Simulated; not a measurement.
# LiAlC3N3: a trial structure relaxed, part 4 of 4

Where does this trial cell of LiAlC3N3 go when cell and atoms are let free?

DFT PBE, scalar-relativistic, plane waves, PAW. The steps go on from the part before.

## (6) Final relaxation

The end of the coarse run is made exact in the group found at a tolerance of 0.06 Å and reduced to its primitive cell.

Contents of input.yaml:

```yaml
crystal:
  lattice:
    - [0.0, 5.1830702489, 5.1830702489]
    - [5.1830702489, 0.0, 5.1830702489]
    - [5.1830702489, 5.1830702489, 0.0]
  atoms:
    - { symbol: Li, position: [0.25, 0.25, 0.25] }
    - { symbol: Li, position: [0.75, 0.75, 0.75] }
    - { symbol: Al, position: [0.0, 0.0, 0.0] }
    - { symbol: Al, position: [0.5, 0.5, 0.5] }
    - { symbol: C, position: [0.8016382785, 0.1983617215, 0.1983617215] }
    - { symbol: C, position: [0.1983617215, 0.8016382785, 0.1983617215] }
    - { symbol: C, position: [0.1983617215, 0.1983617215, 0.8016382785] }
    - { symbol: C, position: [0.1983617215, 0.8016382785, 0.8016382785] }
    - { symbol: C, position: [0.8016382785, 0.1983617215, 0.8016382785] }
    - { symbol: C, position: [0.8016382785, 0.8016382785, 0.1983617215] }
    - { symbol: "N", position: [0.6877188117, 0.3122811883, 0.3122811883] }
    - { symbol: "N", position: [0.3122811883, 0.6877188117, 0.3122811883] }
    - { symbol: "N", position: [0.3122811883, 0.3122811883, 0.6877188117] }
    - { symbol: "N", position: [0.3122811883, 0.6877188117, 0.6877188117] }
    - { symbol: "N", position: [0.6877188117, 0.3122811883, 0.6877188117] }
    - { symbol: "N", position: [0.6877188117, 0.6877188117, 0.3122811883] }
basis:
  ecutwfc: 420
kpoints:
  mp_grid: { grid: [6, 6, 6] }
hamiltonian:
  xc: pbe
scf:
  occupations: { method: gaussian, width: 0.1 }
output:
  forces: true
  stress: true
  eigenvalues: true
  write_density: true
  write_potential: true
  elf: true
  volumetric_format: npy
relax:
  adjacent_minimum: "off"
  f_tol: 0.01
  max_steps: 80
  cell: { stress_tol: 0.05 }
```

Command:

```sh
$ dft run input.yaml --threads 1 --pin off --max-ram 2560MiB --backend cpu --events-out ev --progress --plain --runs-dir out
```

Output:

```text
Warning: RAYON_NUM_THREADS=1 ignored (pool sized by the plan → 1); use --threads N
Engine: dft, x86_64-unknown-linux-gnu
Pseudopotentials: kind: paw
Pseudopotential: Li, paw, valence charge 3, recommended cutoff 420 eV (normal), Li.paw
Pseudopotential: Al, paw, valence charge 3, recommended cutoff 420 eV (normal), Al.paw
Pseudopotential: C, paw, valence charge 4, recommended cutoff 420 eV (normal), C.paw
Pseudopotential: N, paw, valence charge 5, recommended cutoff 420 eV (normal), N.paw
Functional definition: PBE
  parameter kappa = 0.804
  parameter beta = 0.06672455060314922
  exchange = pbe_x(kappa = kappa, mu = beta*pi^2/3)
  correlation = pbe_c(beta = beta)
Crystal: 16 atoms, lattice volume = 278.478 Å³
Basis set: ecut = 420 eV, 5577 PW (Γ), exchange–correlation on 100×100×100 points (8 copies of the dense FFT grid, shifted against one another)
Bands: 49, of which v1, the nominal top of the filled ones, is band 33 counted from 1 (32 counted from 0)
Symmetry: 48 space group operations
Space group: Fm-3m (ITA 225), of the structure as read, at distance tolerance 6.5e-5 Å
k-points: 16 of 216
Non-local potential: Li, projectors of the file, l = 0: 3, l = 1: 2, l = 2: 1
Non-local potential: Al, projectors of the file, l = 0: 2, l = 1: 2, l = 2: 1
Non-local potential: C, projectors of the file, l = 0: 2, l = 1: 2, l = 2: 1
Non-local potential: N, projectors of the file, l = 0: 2, l = 1: 2, l = 2: 1
PAW form: soft (Blöchl's): semilocal exchange-correlation on the pseudo side does not see the compensation charge
PAW one-centre angular grid: Li, 110 points (default); XC on 64 Gauss nodes
PAW one-centre angular grid: Al, 110 points (default); XC on 64 Gauss nodes
PAW one-centre angular grid: C, 110 points (default); XC on 64 Gauss nodes
PAW one-centre angular grid: N, 110 points (default); XC on 64 Gauss nodes
Initial density: superposition of atomic densities (neutral atoms: chi_scale 0, normalization atom), corrected by the library's trained network
Initial wavefunctions: pseudopotential atomic-orbital guess
Functional: x = pbe(κ = 0.804, μ = 0.2195149727645171), c = pbe(β = 0.06672455060314922)
SCF iter   1: F=—  HF=-5291.307006 eV  |F-HF|=—  |Δ(HF+E_count)|=         —  Δρ=5.16e-3  dr2=1.37e-1  ethr=1.77e-3  ⟨swp⟩=8.3  Hψ=3958  notcnv=0  defer=3
preconditioner: auto → LDOS  [metal: Δε(μ)=0.052 eV  Ē_g=8.963 eV  σ=0.100 eV  W_gap=0.28  n_scr=58 (ndim 8)  ℏωp=15.7 eV  f_vac=0.199  D(μ)=5.49/eV (n_scr^D=26)  β→1.0]
SCF iter   2: F=—  HF=-5291.290737 eV  |F-HF|=—  |Δ(HF+E_count)|=   1.63e-2  Δρ=2.81e-3  dr2=2.46e-2  ethr=2.07e-4  ⟨swp⟩=2.0  Hψ=1398  notcnv=0  defer=143
SCF iter   3: F=—  HF=-5291.286673 eV  |F-HF|=—  |Δ(HF+E_count)|=   4.06e-3  Δρ=7.85e-4  dr2=2.86e-3  ethr=3.73e-5  ⟨swp⟩=2.0  Hψ=1047  notcnv=0  defer=143
SCF iter   4: F=—  HF=-5291.286359 eV  |F-HF|=—  |Δ(HF+E_count)|=   3.13e-4  Δρ=3.28e-4  dr2=5.14e-4  ethr=4.34e-6  ⟨swp⟩=2.0  Hψ=1039  notcnv=0  defer=143
SCF iter   5: F=—  HF=-5291.286355 eV  |F-HF|=—  |Δ(HF+E_count)|=   4.44e-6  Δρ=6.04e-5  dr2=1.88e-5  ethr=7.79e-7  ⟨swp⟩=2.0  Hψ=941  notcnv=0  defer=143
SCF iter   6: F=—  HF=-5291.286161 eV  |F-HF|=—  |Δ(HF+E_count)|=   1.94e-4  Δρ=2.27e-5  dr2=2.95e-6  ethr=2.84e-8  ⟨swp⟩=2.0  Hψ=1155  notcnv=0  defer=143
SCF iter   7: F=—  HF=-5291.286161 eV  |F-HF|=—  |Δ(HF+E_count)|=   3.82e-7  Δρ=5.13e-6  dr2=2.64e-7  ethr=4.47e-9  ⟨swp⟩=2.3  Hψ=954  notcnv=0  defer=143
SCF iter   8: F=-5291.286161 eV  HF=-5291.286161 eV  |F-HF|=2.86e-9  |Δ(HF+E_count)|=   7.62e-8  Δρ=1.78e-6  dr2=2.34e-8  ethr=1.52e-10  ⟨swp⟩=13.5  Hψ=5923  notcnv=0
SCF 1 converged in 8 iterations: F = -5291.286161 eV  dr2 = 2.34e-8
relax step   1: F+E_penalty+E_count = -5291.28616112 eV  Δ(F+E_penalty+E_count) = +0.000e0 eV  max|allowed force component| = 2.475e-2 eV/Å  Δτ_max = 0.0000 Å  P = +0.008 GPa  Ω = 278.478 Å³  (8 SCF iters, dr2 threshold 1.00e-7 eV, accepted)
Crystal: 16 atoms, lattice volume = 278.451 Å³
Initial density: handed on by an earlier stage of this run
Initial wavefunctions: those handed on with the density
iter 1 solved again at ethr=7.04e-9 eV; its pass at ethr=3.10e-3 eV (dr2=4.65e-6 eV) is discarded
SCF iter   1: F=—  HF=-5291.286369 eV  |F-HF|=—  |Δ(HF+E_count)|=         —  Δρ=4.45e-5  dr2=5.60e-6  ethr=7.04e-9  ⟨swp⟩=2.1  Hψ=2881  notcnv=0
preconditioner: auto → LDOS  [metal: Δε(μ)=0.043 eV  Ē_g=8.953 eV  σ=0.100 eV  W_gap=0.24  n_scr=58 (ndim 8)  ℏωp=15.7 eV  f_vac=0.187  D(μ)=5.40/eV (n_scr^D=26)  β→1.0]
SCF iter   2: F=—  HF=-5291.286234 eV  |F-HF|=—  |Δ(HF+E_count)|=   1.35e-4  Δρ=2.28e-5  dr2=2.03e-6  ethr=7.04e-9  ⟨swp⟩=2.0  Hψ=1290  notcnv=0
SCF iter   3: F=—  HF=-5291.286233 eV  |F-HF|=—  |Δ(HF+E_count)|=   5.41e-7  Δρ=5.25e-6  dr2=2.66e-7  ethr=3.07e-9  ⟨swp⟩=2.0  Hψ=1190  notcnv=0
SCF iter   4: F=—  HF=-5291.286233 eV  |F-HF|=—  |Δ(HF+E_count)|=   1.61e-8  Δρ=2.71e-6  dr2=5.19e-8  ethr=4.03e-10  ⟨swp⟩=2.6  Hψ=1299  notcnv=0
SCF iter   5: F=-5291.286233 eV  HF=-5291.286233 eV  |F-HF|=4.91e-10  |Δ(HF+E_count)|=   1.99e-9  Δρ=8.13e-7  dr2=2.49e-9  ethr=5.80e-11  ⟨swp⟩=7.8  Hψ=4070  notcnv=0
SCF 2 converged in 5 iterations: F = -5291.286233 eV  dr2 = 2.49e-9
relax step   2: F+E_penalty+E_count = -5291.28623328 eV  Δ(F+E_penalty+E_count) = -7.216e-5 eV  max|allowed force component| = 5.663e-3 eV/Å  Δτ_max = 0.0001 Å  P = -0.007 GPa  Ω = 278.451 Å³  energy of the carried Pulay correction = +5.342e-5 eV  (5 SCF iters, dr2 threshold 3.83e-8 eV, accepted)
Initial wavefunctions: pseudopotential atomic-orbital guess (no wavefunctions were taken with the density)
iter 1 solved again at ethr=2.91e-7 eV; its pass at ethr=3.10e-3 eV (dr2=1.92e-4 eV) is discarded
SCF iter   1: F=—  HF=-5291.286437 eV  |F-HF|=—  |Δ(HF+E_count)|=         —  Δρ=1.81e-6  dr2=1.15e-8  ethr=2.91e-7  ⟨swp⟩=3.0  Hψ=5862  notcnv=0
eigensolver tolerance schedule: the retry pair's looser diagonalisation over-reported the residual by 16622.40 of it (diagonalisation noise at an unbounded share of the residual, at the tolerance the schedule requests for it); recorded, not acted on — ethr = c·dr2/N_el stays at c = 1.0e-1
preconditioner: auto → LDOS  [metal: Δε(μ)=0.043 eV  Ē_g=8.953 eV  σ=0.100 eV  W_gap=0.24  n_scr=58 (ndim 8)  ℏωp=15.7 eV  f_vac=0.187  D(μ)=5.39/eV (n_scr^D=26)  β→1.0]
SCF iter   2: F=—  HF=-5291.286233 eV  |F-HF|=—  |Δ(HF+E_count)|=   2.03e-4  Δρ=1.82e-6  dr2=1.19e-8  ethr=1.75e-11  ⟨swp⟩=3.6  Hψ=1884  notcnv=0
SCF iter   3: F=—  HF=-5291.286233 eV  |F-HF|=—  |Δ(HF+E_count)|=   3.27e-9  Δρ=6.84e-7  dr2=1.32e-9  ethr=1.75e-11  ⟨swp⟩=2.1  Hψ=1191  notcnv=0
SCF iter   4: F=—  HF=-5291.286233 eV  |F-HF|=—  |Δ(HF+E_count)|=  6.37e-11  Δρ=2.12e-7  dr2=2.11e-10  ethr=2.00e-12  ⟨swp⟩=2.0  Hψ=1177  notcnv=0
SCF iter   5: F=-5291.286233 eV  HF=-5291.286233 eV  |F-HF|=6.55e-11  |Δ(HF+E_count)|=    0.00e0  Δρ=2.09e-7  dr2=1.21e-10  ethr=1.00e-12  ⟨swp⟩=9.4  Hψ=4122  notcnv=0
SCF 3 converged in 5 iterations: F = -5291.286233 eV  dr2 = 1.21e-10
relax step   3: F+E_penalty+E_count = -5291.28623328 eV  Δ(F+E_penalty+E_count) = -9.131e-10 eV  max|allowed force component| = 5.679e-3 eV/Å  Δτ_max = 0.0000 Å  P = -0.007 GPa  Ω = 278.451 Å³  stress off target by 6.98e-3 GPa  SCF on the basis re-selected at this cell (its energy is not comparable with the rows above)  (5 SCF iters)
basis re-selected at this cell: Δ(F+E_penalty+E_count) = -9.131e-10 eV, ΔP = -0.000 GPa vs the last step (what re-selecting the basis moved, of the pressure what is left beyond the Pulay correction that the steps carried, after the strain that the cell walked since its last selection, with what the two solves' SCF thresholds leave and, on support functions, any second-order correction that the steps lacked; it is no measure of the basis error at this ecutwfc). This SCF's stress stands 6.98e-3 GPa from its target on what of the cell is left free (relax.cell.stress_tol is 5.00e-2 GPa) and its largest allowed force component is 5.68e-3 eV/Å (relax.f_tol is 1.00e-2 eV/Å): within both
SCF converged after 5 iterations
Free energy (F): -5291.286233 eV
Harris-Foulkes:  -5291.286233 eV  (|F-HF|=6.55e-11)
Internal energy: -5291.259259 eV  (E = F + TS)
E sigma→0 (E₀):  -5291.272746 eV
Entropy (-TS):   -0.026974 eV (-1.686 meV/atom)
Fermi energy:    3.827425 eV
--- Per-component energies (eV) ---
  E_band       = -538.260618
  E_kinetic    = 1383.285322
  E_local      = -3939.716761  (includes V_loc(G=0)·N_el)
  E_nonlocal   = 403.813706
  E_hartree    = 1339.777194
  E_xc         = -733.571866
  E_vxc        = -877.890124  (∫ρ·V_xc dr)
  E_paw        = -2335.775499  (= ΣΔE_a)
  E_vpaw       = -187.307499  (= ΣTr[D̂ρ^β])
  E_aug_tail   = 0.000670  (compensation charges beyond the density's cutoff)
  E_ewald      = -1409.072024
  E_smearing   = -0.026974  (= −TS)
  E_closure    = -0.000000  (closes the sum)
  Σ components = -5291.286233   (vs F -5291.286233, Δ=0.00e0)
--- Forces (eV/Å), atoms counted from 1 ---
  atom   1  Li    -0.00000000    -0.00000000    -0.00000000
  atom   2  Li     0.00000000     0.00000000     0.00000000
  atom   3  Al     0.00000000    -0.00000000     0.00000000
  atom   4  Al     0.00000000    -0.00000000     0.00000000
  atom   5  C     -0.00447663     0.00000000     0.00000000
  atom   6  C     -0.00000000    -0.00447663    -0.00000000
  atom   7  C      0.00000000    -0.00000000    -0.00447663
  atom   8  C      0.00447663    -0.00000000    -0.00000000
  atom   9  C      0.00000000     0.00447663     0.00000000
  atom  10  C      0.00000000    -0.00000000     0.00447663
  atom  11  N      0.00567945    -0.00000000    -0.00000000
  atom  12  N      0.00000000     0.00567945    -0.00000000
  atom  13  N     -0.00000000     0.00000000     0.00567945
  atom  14  N     -0.00567945     0.00000000     0.00000000
  atom  15  N     -0.00000000    -0.00567945    -0.00000000
  atom  16  N      0.00000000    -0.00000000    -0.00567945
  max |Σ_I F_I| component: 1.24e-17 eV/Å
--- Stress (GPa, compression-positive) ---
       -0.006984      -0.000000      -0.000000
       -0.000000      -0.006984      -0.000000
       -0.000000      -0.000000      -0.006984
  P = ⅓ Tr σ = -0.0070 GPa (-0.070 kbar)
--- Band table (eV; the first three rows and the last of 16) ---
  k-point 0: bands = ["-46.7527", "-46.7527", "-16.4920", "-16.1190", "-16.1190", "-16.1190", "-15.9706", "-15.9706", "-8.7421", "-6.3650", "-6.2865", "-6.2865", "-6.2865", "-4.5647", "-4.5647", "-3.3383", "-3.3383", "-3.3383", "-3.3078", "-3.3078", "-3.3078", "-2.1094", "-2.1094", "-2.1094", "-2.0751", "-2.0751", "-2.0751", "-1.4613", "-1.4613", "-1.4613", "-1.0749", "-1.0749", "3.3032", "3.4750", "3.4750", "3.4750", "4.6442", "5.5671", "5.5671", "5.5671", "6.4190", "6.4190", "6.4190", "6.8970", "6.8970", "6.8970", "7.6948", "7.6948", "7.6948"]
  k-point 1: bands = ["-46.7527", "-46.7527", "-16.4800", "-16.1332", "-16.1137", "-16.1137", "-15.9763", "-15.9763", "-8.6689", "-6.8751", "-6.2257", "-6.2257", "-5.7820", "-4.7303", "-4.7303", "-3.6188", "-3.3638", "-3.3638", "-3.0918", "-3.0918", "-3.0542", "-2.1967", "-2.1967", "-2.1753", "-2.0863", "-2.0863", "-2.0415", "-1.5033", "-1.4598", "-1.4598", "-1.0919", "-1.0919", "3.4434", "3.5758", "3.6327", "3.6327", "4.7372", "5.3968", "5.5856", "5.5856", "6.3017", "6.3017", "6.5148", "6.7128", "6.8853", "6.8853", "7.3964", "7.3964", "7.4773"]
  k-point 2: bands = ["-46.7527", "-46.7527", "-16.4528", "-16.1651", "-16.1018", "-16.1018", "-15.9894", "-15.9894", "-8.4761", "-7.3630", "-6.0695", "-6.0695", "-5.3152", "-5.0521", "-5.0521", "-3.9193", "-3.2489", "-3.2489", "-2.8296", "-2.8296", "-2.8060", "-2.4381", "-2.4381", "-2.3456", "-2.0710", "-2.0710", "-1.9524", "-1.6104", "-1.4503", "-1.4503", "-1.1449", "-1.1449", "3.7850", "3.8553", "4.0366", "4.0366", "4.7776", "5.1386", "5.4087", "5.4087", "6.2519", "6.2519", "6.3812", "6.7605", "6.8901", "6.8901", "6.9621", "7.0236", "7.0236"]
  k-point 15: bands = ["-46.7527", "-46.7527", "-16.4216", "-16.1368", "-16.1232", "-16.1220", "-16.0243", "-15.9805", "-8.2827", "-7.4274", "-6.1893", "-6.1513", "-5.8791", "-4.9258", "-3.9738", "-3.8466", "-3.8373", "-3.3523", "-3.1473", "-2.8346", "-2.7389", "-2.3376", "-2.2400", "-2.2039", "-2.1905", "-1.9593", "-1.8065", "-1.7849", "-1.4914", "-1.4575", "-1.3933", "-1.1211", "3.6980", "4.2378", "4.7628", "4.8866", "4.9612", "5.3462", "5.5558", "5.6127", "5.6821", "5.9475", "5.9618", "5.9983", "6.1989", "6.3502", "6.7355", "7.0146", "7.0386"]
--- Relaxed structure (2 steps of the walk, 2 accepted, 1 SCFs on fresh bases) ---
  F+E_penalty+E_count = -5291.28623328 eV   max|allowed force component| = 5.679e-3 eV/Å   (the final SCF, on the basis selected at the relaxed cell)
  cell:  # Å, volume = 278.4512 Å³
    - [-1.7415822378061108e-37, 5.18290217828342, 5.18290217828342]
    - [5.18290217828342, -1.9654999540954672e-36, 5.18290217828342]
    - [5.18290217828342, 5.18290217828342, -1.791341730314856e-36]
  atoms:
    - { symbol: Li, position: [0.25, 0.25, 0.25] }
    - { symbol: Li, position: [0.7500000000000001, 0.7500000000000001, 0.7500000000000001] }
    - { symbol: Al, position: [-3.2684602236833653e-22, 3.2684602236833616e-22, -6.536920447366582e-22] }
    - { symbol: Al, position: [0.5, 0.5, 0.5] }
    - { symbol: C, position: [0.8016458076679489, 0.19835419233205115, 0.1983541923320511] }
    - { symbol: C, position: [0.19835419233205115, 0.8016458076679489, 0.1983541923320511] }
    - { symbol: C, position: [0.19835419233205115, 0.19835419233205115, 0.8016458076679489] }
    - { symbol: C, position: [0.19835419233205087, 0.8016458076679491, 0.8016458076679491] }
    - { symbol: C, position: [0.8016458076679491, 0.19835419233205087, 0.8016458076679491] }
    - { symbol: C, position: [0.8016458076679491, 0.8016458076679491, 0.19835419233205087] }
    - { symbol: N, position: [0.6877054019038142, 0.3122945980961858, 0.31229459809618576] }
    - { symbol: N, position: [0.3122945980961858, 0.6877054019038142, 0.31229459809618576] }
    - { symbol: N, position: [0.3122945980961858, 0.3122945980961858, 0.6877054019038142] }
    - { symbol: N, position: [0.31229459809618554, 0.6877054019038145, 0.6877054019038145] }
    - { symbol: N, position: [0.6877054019038145, 0.31229459809618554, 0.6877054019038145] }
    - { symbol: N, position: [0.6877054019038145, 0.6877054019038145, 0.31229459809618554] }
```

Wall time 45 s (1 thread of Intel Xeon Platinum 8259CL at 2.50GHz (Skylake/Cascade Lake), shared host); peak memory 0.64 GiB.

Relaxation path:

```
step  energy from step 1 (eV/cell)  largest force component (eV/Å)  pressure (GPa)  volume (Å³)
   1                        0.0000                          0.0247            0.01       278.48
   2                       -0.0001                          0.0057           -0.01       278.45
   3                       -0.0001                          0.0057           -0.01       278.45
```

Step 1 is the start. Step 3 repeats the geometry before it on a plane-wave basis chosen anew for that cell, so its energy need not be comparable with the rows above.

|  | before | after | change |
| --- | --- | --- | --- |
| a (Å) | 7.330 | 7.330 | 0.0 % |
| b (Å) | 7.330 | 7.330 | 0.0 % |
| c (Å) | 7.330 | 7.330 | 0.0 % |
| volume (Å³/atom) | 17.40 | 17.40 | 0.0 % |
| shortest distance (Å) | 1.181 | 1.181 | 0.0 % |
| space group (0.01 Å) | Fm-3m | Fm-3m | same |

Forces and stress were held to the start's 48 operations: a distortion of lower symmetry was not tested.

Density in a lattice plane of the grid's cell (edges 7.33 and 7.33 Å, at 0.198 of the third edge), which holds C.

Ten even steps from ' ' (0.01 e/Å³) to '@' (2.97 e/Å³):
```
    ....                            ....        
  ..::--::....                  ..::----::..    
  ..::++++==--..                ::--==++++::..  
    ..==++++**==::..          ..::==****++==..  
      ..--==****++::..        ..::==****++--::  
        ..::--====--::          ..--====--::..  
              ....::..            ....::....    
                                                
                                                
                                                
                                ....            
                              ..::::..          
                              ..::====::        
          ==%%==                ::==**==::      
          ::@@@@::              ..--****==::    
            ..--..                ::==++++--..  
                                  ..::++**==::  
                                    ..::----::  
                                        ......  
                                                
```
Columns run along the first of these edges and rows up along the second, over one cell in 24 and 20 even steps from the bottom left corner. Atoms in the plane (fractional): C at (0.80, 0.20), C at (0.20, 0.80), C at (0.80, 0.80).

ELF in the same plane.

Ten even steps from ' ' (0.01) to '@' (0.99):
```
::**####**++--::          ..::==++####**==::....
==%%@@%%##**++==--..      ..--++****##%%%%##--..
::##@@%%==--****++==..    ::==**##**--++%%@@##::
..++%%%%--  ==####**==..  ..==**####++  --%%%%++
::::**%%**--++%%%%##**==..  --**##%%%%++--++%%##
--....++##****##%%####**::  ..++######%%##**##**
--..  ..==++++**######**==    ..++**######**++++
::      ..::--====++++++::      ..--++++++====--
            ....::::::..            ....::::::..
                            ::----::..          
                          ..==******++::        
                          ::==**######**--..    
          ====            ..==**########**--..  
        ..%%@@@@::        ..--++##%%%%%%##++--..
..        ++@@@@##          ::==****++==****++--
::          ==##**          ..--****--..::++**==
--..                          ..==####**++####**
--..                            ..==##%%@@@@%%##
::..                              ..::++%%%%%%++
..::----::....              ..::----::..::--==::
```
Columns run along the first of these edges and rows up along the second, over one cell in 24 and 20 even steps from the bottom left corner. Atoms in the plane (fractional): C at (0.80, 0.20), C at (0.20, 0.80), C at (0.80, 0.80).

Both are smooth fields of the valence electrons: close to the nuclei they are not physical.

Outside the cores ELF peaks at 0.97 on the C–Al line, 0.8 Å from C; 0.95 on the N–Al line, 0.7 Å from N; 0.86 between the atoms, 0.7 Å from N.

## (7) What came out

This closing draws on all 4 parts. Changes of volume or cell count from the first structure of part 1.

| quantity | value |
| --- | --- |
| symmetry at the end (tolerance 0.05 Å) | space group Fm-3m (No. 225) |
| conventional cell | a = 10.366 Å, b = 10.366 Å, c = 10.366 Å, α = 90.00°, β = 90.00°, γ = 90.00° |
| volume | 17.40 Å³/atom |
| energy over the elements (uncorrected; H, N, O, F and Cl as molecules) | +0.18 eV/atom |
| gap on the mesh | none (metal) |

What this shows: The space group Fm-3m (No. 225) is kept, and the volume per atom grows by 10.9 % from the first guess. With a positive formation energy it can't be a ground state. No finished test with a distortion of lower symmetry is shown, so the end may be a saddle point. A spin-polarised run here lost its starting moments, which speaks against magnetism, though one start doesn't rule it out. Other magnetic orders were not searched.
